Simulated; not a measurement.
## Nudged elastic band run: Mg4H9O8, charge +1

Input file:

```yaml
crystal:
  lattice:
    - [-5.4473, 0.0, 0.0]
    - [0.0, -6.29, 0.0]
    - [0.0, 0.0, 4.74]
  atoms:
    - { symbol: Mg, position: [0.5128968, 0.23998402, 0.03525386] }
    - { symbol: H, position: [0.24565272, 0.30082753, 0.55584104] }
    - { symbol: H, position: [0.91594858, 0.25080967, 0.3905567] }
    - { symbol: O, position: [0.21224318, 0.2735471, 0.75508659] }
    - { symbol: O, position: [0.86111978, 0.24302633, 0.19497806] }
    - { symbol: Mg, position: [0.03389486, 0.02926167, -0.07520988] }
    - { symbol: H, position: [0.62844129, 0.01394142, 0.58439084] }
    - { symbol: H, position: [0.29480402, -0.02620621, 0.40377035] }
    - { symbol: O, position: [0.68168892, 0.01096703, 0.78069351] }
    - { symbol: O, position: [0.33068228, -0.01000603, 0.20338826] }
    - { symbol: Mg, position: [0.50442923, 0.74980725, -0.02790604] }
    - { symbol: H, position: [0.13740952, 0.71675136, 0.56851458] }
    - { symbol: H, position: [0.77155053, 0.64193322, 0.46559084] }
    - { symbol: O, position: [0.1753602, 0.75926745, 0.7613234] }
    - { symbol: O, position: [0.81846332, 0.72168993, 0.27043972] }
    - { symbol: Mg, position: [0.02616114, 0.50444288, -0.01426582] }
    - { symbol: H, position: [0.66038277, 0.40315882, 0.6256774] }
    - { symbol: H, position: [0.39045359, 0.55015537, 0.40227915] }
    - { symbol: O, position: [0.70970232, 0.53181928, 0.72642224] }
    - { symbol: O, position: [0.35287905, 0.50082817, 0.21204375] }
    - { symbol: H, position: [-0.13912288, 0.86415066, 0.33974515] }
total_charge: 1
basis:
  ecutwfc: 420.0
kpoints:
  mp_grid: { grid: [2, 2, 2] }
hamiltonian:
  xc: pbesol
scf:
  occupations: { method: gaussian, width: 0.02 }
  lower_state_search: "off"
neb:
  images: 7
  f_tol: 0.05
  initial_path: linear
  max_iterations: 54
  final_atoms:
    - { symbol: Mg, position: [0.48939644, 0.25804931, 0.04651308] }
    - { symbol: H, position: [0.18595679, 0.19609061, 0.60939185] }
    - { symbol: H, position: [0.86295837, 0.31518921, 0.42851985] }
    - { symbol: O, position: [0.1718166, 0.23678503, 0.80706733] }
    - { symbol: O, position: [0.82224468, 0.23870004, 0.25519133] }
    - { symbol: Mg, position: [0.01898999, 0.0024029, 0.06350722] }
    - { symbol: H, position: [0.73194637, 0.06438023, 0.55682257] }
    - { symbol: H, position: [0.42175584, -0.03089073, 0.42573001] }
    - { symbol: O, position: [0.70814236, -0.02631103, 0.72963304] }
    - { symbol: O, position: [0.35382774, -0.01033646, 0.23748987] }
    - { symbol: Mg, position: [0.48187292, 0.73290788, 0.00838044] }
    - { symbol: H, position: [0.17829172, 0.78196349, 0.57636738] }
    - { symbol: H, position: [0.80100113, 0.70068533, 0.39428531] }
    - { symbol: O, position: [0.14430491, 0.75718029, 0.77621771] }
    - { symbol: O, position: [0.82486475, 0.73979061, 0.19762881] }
    - { symbol: Mg, position: [-0.00921349, 0.49226803, -0.02116765] }
    - { symbol: H, position: [0.58535992, 0.46683345, 0.59170126] }
    - { symbol: H, position: [0.26422323, 0.50676344, 0.43463253] }
    - { symbol: O, position: [0.6483671, 0.48547712, 0.78300759] }
    - { symbol: O, position: [0.31054914, 0.49945055, 0.23638365] }
    - { symbol: H, position: [-0.15852052, 0.86337822, -0.29378048] }
  order_check: true
```

Run as:

```bash
$ dft run input.yaml --threads 1 --pin off --max-ram 3072MiB --backend cpu --events-out ev --progress --plain --runs-dir out
```

Output, in part (warnings, iteration lines):

```
NEB end point (image 0): max|allowed force component| = 7.002e-3 eV/Å (the criterion of neb.relax_end_points is 1.000e-2)
NEB end point (image 8): max|allowed force component| = 1.790e-2 eV/Å (the criterion of neb.relax_end_points is 1.000e-2)
NEB iter   1: max|band force component| = 6.438e0 eV/Å  barrier→ = 5.0945 eV  barrier← = 5.0250 eV  Δτ_max = 0.2000 Å  (81 SCF iters)
NEB iter   2: max|band force component| = 3.854e0 eV/Å  barrier→ = 2.5142 eV  barrier← = 2.4447 eV  Δτ_max = 0.2000 Å  (61 SCF iters)
NEB iter   3: max|band force component| = 2.539e0 eV/Å  barrier→ = 1.3310 eV  barrier← = 1.2615 eV  Δτ_max = 0.1639 Å  (58 SCF iters)
NEB iter   4: max|band force component| = 1.221e0 eV/Å  barrier→ = 0.9802 eV  barrier← = 0.9107 eV  Δτ_max = 0.1875 Å  (53 SCF iters)
NEB iter   5: max|band force component| = 7.951e-1 eV/Å  barrier→ = 0.8383 eV  barrier← = 0.7688 eV  Δτ_max = 0.1440 Å  (56 SCF iters)
NEB iter   6: max|band force component| = 4.335e-1 eV/Å  barrier→ = 0.8035 eV  barrier← = 0.7340 eV  CI = image 5  Δτ_max = 0.1984 Å  (52 SCF iters)
NEB iter   7: max|band force component| = 4.846e-1 eV/Å  barrier→ = 0.8283 eV  barrier← = 0.7588 eV  CI = image 5  Δτ_max = 0.0729 Å  (55 SCF iters)
NEB iter   8: max|band force component| = 3.481e-1 eV/Å  barrier→ = 0.8086 eV  barrier← = 0.7390 eV  CI = image 5  Δτ_max = 0.0858 Å  (50 SCF iters)
NEB iter   9: max|band force component| = 1.334e-1 eV/Å  barrier→ = 0.8008 eV  barrier← = 0.7312 eV  CI = image 5  Δτ_max = 0.0969 Å  (48 SCF iters)
NEB iter  10: max|band force component| = 3.089e-1 eV/Å  barrier→ = 0.7882 eV  barrier← = 0.7187 eV  CI = image 5  Δτ_max = 0.0503 Å  (49 SCF iters)
NEB iter  11: max|band force component| = 1.590e-1 eV/Å  barrier→ = 0.7875 eV  barrier← = 0.7180 eV  CI = image 5  Δτ_max = 0.0316 Å  (48 SCF iters)
NEB iter  12: max|band force component| = 7.872e-2 eV/Å  barrier→ = 0.7865 eV  barrier← = 0.7170 eV  CI = image 5  Δτ_max = 0.0351 Å  (45 SCF iters)
NEB iter  13: max|band force component| = 4.454e-2 eV/Å  barrier→ = 0.7862 eV  barrier← = 0.7167 eV  CI = image 5  CI's point: of a kind that is not told: the force calls were inconclusive, a negative curvature could not be distinguished from the path's own, the only one lies far off the path, or fixed occupations may fill a level only in part  Δτ_max = 0.0000 Å  (357 SCF iters)
```

The run converged. By the program's own check the climbing image is of a kind that is not told: the force calls were inconclusive, a negative curvature could not be distinguished from the path's own, the only one lies far off the path, or fixed occupations may fill a level only in part (lowest curvatures found: -0.62 and 0.05 eV/Å²). Limits of this set-up: coarse k mesh, charged cell in a uniform background, uncorrected.

Final band (atoms are numbered from 1 in the order of the input):

| image | path coordinate (Å) | energy (eV) | O15–H21 (Å) | O9–H21 (Å) |
| --- | --- | --- | --- | --- |
| 0 | 0.00 | 0.00 | 0.98 | 2.48 |
| 1 | 0.71 | 0.04 | 0.98 | 2.40 |
| 2 | 1.42 | 0.08 | 0.99 | 2.46 |
| 3 | 2.14 | 0.25 | 1.00 | 2.09 |
| 4 | 2.85 | 0.66 | 1.02 | 1.63 |
| 5 | 3.56 | 0.79 | 1.22 | 1.20 |
| 6 | 4.25 | 0.66 | 1.63 | 1.02 |
| 7 | 4.95 | 0.26 | 2.08 | 1.00 |
| 8 | 5.64 | 0.07 | 2.46 | 1.01 |

Time of the run: 4.4 min on 1 CPU thread of a shared host.
